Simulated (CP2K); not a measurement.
**GFN2-xTB run of Si2H5OF (SMILES O[SiH](F)[SiH3])**

Aim: the energy change on altering one bond length of Si2H5OF at GFN2-xTB, from 2 runs. 

The calculation is run with CP2K 2026.2.

2 further runs of the same task are left out: 2 set aside as unsound or not needed.

### Step 1. The molecule

Si2H5OF has 9 atoms, charge 0, and is taken as a singlet. As SMILES, `O[SiH](F)[SiH3]`. The shape is that of a PBE0-D4/def2-TZVP optimisation. This is one conformer, not always the lowest.

Bond lengths: O1–Si2 1.636 Å, Si2–F3 1.603 Å, Si2–Si4 2.339 Å, O1–H5 0.959 Å, Si2–H6 1.488 Å, Si4–H7 1.487 Å, Si4–H8 1.487 Å, Si4–H9 1.486 Å. Some angles: O1–Si2–F3 110.2°, O1–Si2–Si4 106.9°, F3–Si2–Si4 109.3°, O1–Si2–H6 110.6°, F3–Si2–H6 105.0°, Si4–Si2–H6 114.9°, Si2–O1–H5 118.9°, Si2–Si4–H7 109.6°, Si2–Si4–H8 109.5°, Si2–Si4–H9 110.3°.

### Step 2. A single-point energy at GFN2-xTB

Contents of run.inp:

```
&GLOBAL
    PROJECT run
    RUN_TYPE ENERGY
    PRINT_LEVEL MEDIUM
&END GLOBAL
&FORCE_EVAL
    METHOD Quickstep
    &DFT
        CHARGE 0
        MULTIPLICITY 1
        &QS
            METHOD XTB
            EPS_DEFAULT 1.0E-10
            &XTB
                GFN_TYPE TBLITE
                &TBLITE
                    METHOD GFN2
                &END TBLITE
                CHECK_ATOMIC_CHARGES F
            &END XTB
        &END QS
        &POISSON
            PERIODIC NONE
            POISSON_SOLVER ANALYTIC
        &END POISSON
        &SCF
            SCF_GUESS ATOMIC
            EPS_SCF 1.0E-07
            MAX_SCF 150
            ADDED_MOS 2
            &DIAGONALIZATION
                ALGORITHM STANDARD
            &END DIAGONALIZATION
            &MIXING
                METHOD DIRECT_P_MIXING
                ALPHA 0.4
            &END MIXING
            &SMEAR ON
                METHOD FERMI_DIRAC
                ELECTRONIC_TEMPERATURE [K] 300
            &END SMEAR
        &END SCF
        &PRINT
            &MOMENTS
                PERIODIC F
                REFERENCE COM
                MAX_MOMENT 1
            &END MOMENTS
            &MO ON
                ENERGIES T
                OCCUPATION_NUMBERS T
                NDIGITS 6
                &EACH
                    QS_SCF 0
                &END EACH
                ADD_LAST NUMERIC
            &END MO
            &HIRSHFELD OFF
            &END HIRSHFELD
        &END PRINT
    &END DFT
    &SUBSYS
        &CELL
            ABC [angstrom] 13.8 12.6 14.6
            PERIODIC NONE
        &END CELL
        &COORD
            UNIT bohr
            O     -0.7417175    -1.1542447     3.3412248
            Si    -1.5713073    -0.3034900     0.4869824
            F     -3.3553977     2.1425715     0.6035785
            Si     2.1448392     0.7012774    -1.6850688
            H     -1.9851573    -1.9003086     4.4276283
            H     -3.1456381    -2.2967731    -0.7192298
            H      1.5093243     1.6262983    -4.2617104
            H      3.7448703    -1.5971965    -1.9159933
            H      3.5674250     2.6939936    -0.3095371
        &END COORD
        &TOPOLOGY
            &CENTER_COORDINATES
            &END CENTER_COORDINATES
        &END TOPOLOGY
    &END SUBSYS
&END FORCE_EVAL
```

The run is started by

```bash
$ OMP_NUM_THREADS=1 cp2k.psmp -i run.inp -o run.out
```

The log of the run:

```text
CP2K| version string:                                       CP2K version 2026.2
[...]
 GLOBAL| Method name                                                        CP2K
[...]
 GLOBAL| Run type                                                         ENERGY
[...]
                             - Atoms:                                          9
[...]
                             - Spherical basis functions:                     31
[...]
 Number of electrons:                                                         26
[...]
  *** SCF run converged in    18 steps ***
[...]
  Fermi energy:                                                -0.23418226984722
[...]
 TB_DIPOLE| Moment [Debye]          0.34444355      -1.37438321      -0.14762143
 TB_DIPOLE| Derivative [a.u.]       0.00000000       0.00000000       0.00000000
[...]
 ENERGY| Total FORCE_EVAL ( QS ) energy [hartree]            -14.909377569362436
[...]
```

It took 0.3 s on 1 thread of Arm Neoverse V1, shared host.

### Step 3. The distorted shape at the same level

Contents of molecule.inp:

```
&FORCE_EVAL
  METHOD Quickstep
  &DFT
    CHARGE 0
    MULTIPLICITY 1
    ! Quickstep
    &QS
      METHOD XTB
      EPS_DEFAULT 1.0E-10
      &XTB
        GFN_TYPE TBLITE
        &TBLITE
          METHOD GFN2
        &END
        CHECK_ATOMIC_CHARGES F
      &END
    &END
    ! isolated system
    &POISSON
      PERIODIC NONE
      POISSON_SOLVER ANALYTIC
    &END
    &SCF
      SCF_GUESS ATOMIC
      EPS_SCF 1.0E-07
      MAX_SCF 150
      ADDED_MOS 2
      &DIAGONALIZATION
        ALGORITHM STANDARD
      &END
      &MIXING
        METHOD DIRECT_P_MIXING
        ALPHA 0.4
      &END
      &SMEAR ON
        METHOD FERMI_DIRAC
        ELECTRONIC_TEMPERATURE [K] 300
      &END
    &END
    ! extra output
    &PRINT
      &MOMENTS
        PERIODIC F
        REFERENCE COM
        MAX_MOMENT 1
      &END
      &MO ON
        ENERGIES T
        OCCUPATION_NUMBERS T
        NDIGITS 6
        &EACH
          QS_SCF 0
        &END
        ADD_LAST NUMERIC
      &END
      &HIRSHFELD OFF
      &END
    &END
  &END
  ! structure
  &SUBSYS
    ! vacuum box
    &CELL
      ABC [angstrom] 13.8 12.8 14.6
      PERIODIC NONE
    &END
    &COORD
      UNIT bohr
      O     -0.9550827    -1.4531200     3.1349177
      Si    -1.7846725    -0.6023653     0.2806754
      F     -3.5687629     1.8436962     0.3972715
      Si     1.9314740     0.4024021    -1.8913759
      H     -2.1985225    -2.1991839     4.2213212
      H     -3.3590033    -2.5956484    -0.9255368
      H      1.2959591     1.3274230    -4.4680174
      H      3.5315051    -1.8960718    -2.1223004
      H      3.5674250     2.6939936    -0.3095371
    &END
    &TOPOLOGY
      &CENTER_COORDINATES
      &END
    &END
  &END
&END

&GLOBAL
  PROJECT_NAME molecule
  RUN_TYPE ENERGY
  PRINT_LEVEL MEDIUM
&END
```

The run is started by

```bash
$ OMP_NUM_THREADS=1 cp2k.psmp -i molecule.inp > molecule.out 2>&1
```

The log of the run:

```text
CP2K| version string:                                       CP2K version 2026.2
[...]
 GLOBAL| Method name                                                        CP2K
[...]
 GLOBAL| Run type                                                         ENERGY
[...]
                             - Atoms:                                          9
[...]
                             - Spherical basis functions:                     31
[...]
 Number of electrons:                                                         26
[...]
  *** SCF run converged in    18 steps ***
[...]
  Fermi energy:                                                -0.24839521297846
[...]
 TB_DIPOLE| Moment [Debye]          0.13729143      -1.70468423      -0.40519883
 TB_DIPOLE| Derivative [a.u.]       0.00000000       0.00000000       0.00000000
[...]
 ENERGY| Total FORCE_EVAL ( QS ) energy [hartree]            -14.897934322442236
[...]
```

Run time: 0.3 s. Hardware: 1 thread of Arm Neoverse V1, shared host.

### Step 4. Summary of results

At GFN2-xTB:

| quantity | value |
| --- | --- |
| first shape: total energy | -14.90938 Eh |
| first shape: dipole moment (from atomic charges alone) | 1.42 D |
| first shape: HOMO energy | -10.07 eV |
| first shape: LUMO energy | -5.48 eV |
| first shape: HOMO–LUMO gap | 4.59 eV |
| first shape: dispersion energy | -13.34 kJ/mol |
| distorted shape: total energy | -14.89793 Eh |
| distorted shape: dipole moment (from atomic charges alone) | 1.76 D |
| distorted shape: HOMO energy | -10.11 eV |
| distorted shape: LUMO energy | -5.86 eV |
| distorted shape: HOMO–LUMO gap | 4.24 eV |
| distorted shape: dispersion energy | -13.59 kJ/mol |
| energy change with the Si4–H9 bond stretched from 1.486 to 1.709 Å | 0.311 eV |

With the Si4–H9 bond stretched from 1.486 to 1.709 Å the energy rises by 0.31 eV (7.2 kcal/mol). The first shape isn't relaxed at this level, so the change isn't measured from a minimum. The dipole (first shape) comes from point charges on the atoms alone, without atomic dipoles, so it is partial. The dipole (distorted shape) comes from point charges on the atoms alone, without atomic dipoles, so it is partial.
